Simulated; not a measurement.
# ZrB under changes of volume

One of the cells (12.568 Å³/atom); the others are scaled copies at fixed shape and fractional positions:

```
Zr B
1.0
     0.00000    2.32500    2.32500
     2.32500    0.00000    2.32500
     2.32500    2.32500    0.00000
Zr B
1 1
Cartesian
  0.0000 0.0000 0.0000
  2.3250 2.3250 2.3250
```

```yaml
Program: an electronic-structure code
Functional: r2SCAN
Dispersion: rVV10
Potentials_or_basis: JTH PAW
Cutoff: "990 eV (not typed: the program's choice for these potentials)"
k_mesh: 10 × 10 × 10
Occupations: methfessel-paxton, width 0.05 eV
Spin: no spin polarisation
```

| volume (Å³/atom) | energy over the lowest point (meV/atom) | pressure (GPa) |
| --- | --- | --- |
| 11.814 | 338.66 | 54.9 |
| 12.065 | 258.25 | 47.8 |
| 12.317 | 188.51 | 41.2 |
| 12.568 | 128.56 | 35.2 |
| 12.819 | 77.61 | 29.7 |
| 13.071 | ? | ? |
| 13.322 | 0.00 | 20.0 |

Question: What does the run at 13.071 Å³/atom give?

Answer: Energy over the lowest point 34.98 meV/atom; pressure 24.6 GPa.

Worked out: A Birch-Murnaghan fit of order 3 (a polynomial in V^(-2/3)) to the other rows has no minimum within the range. It gives 34.91 meV/atom at 13.071 Å³/atom, against the run's 34.98, and -dE/dV = 24.7 GPa, against 24.6.

Energies are extrapolated to zero smearing.

Caveats: pairwise dispersion overbinds metals, which lowers pressure and volume.

Run times: 7 timed runs behind this (inputs of 2 atoms) needed 18 to 23 s of wall time each (median 19 s), on one thread of Arm Neoverse N1. Launch command: `dft run input.yaml --threads 1 --pin off --max-ram 2560MiB --backend cpu --events-out ev --progress --plain --runs-dir out`. The hosts were shared, and the program was a development build.
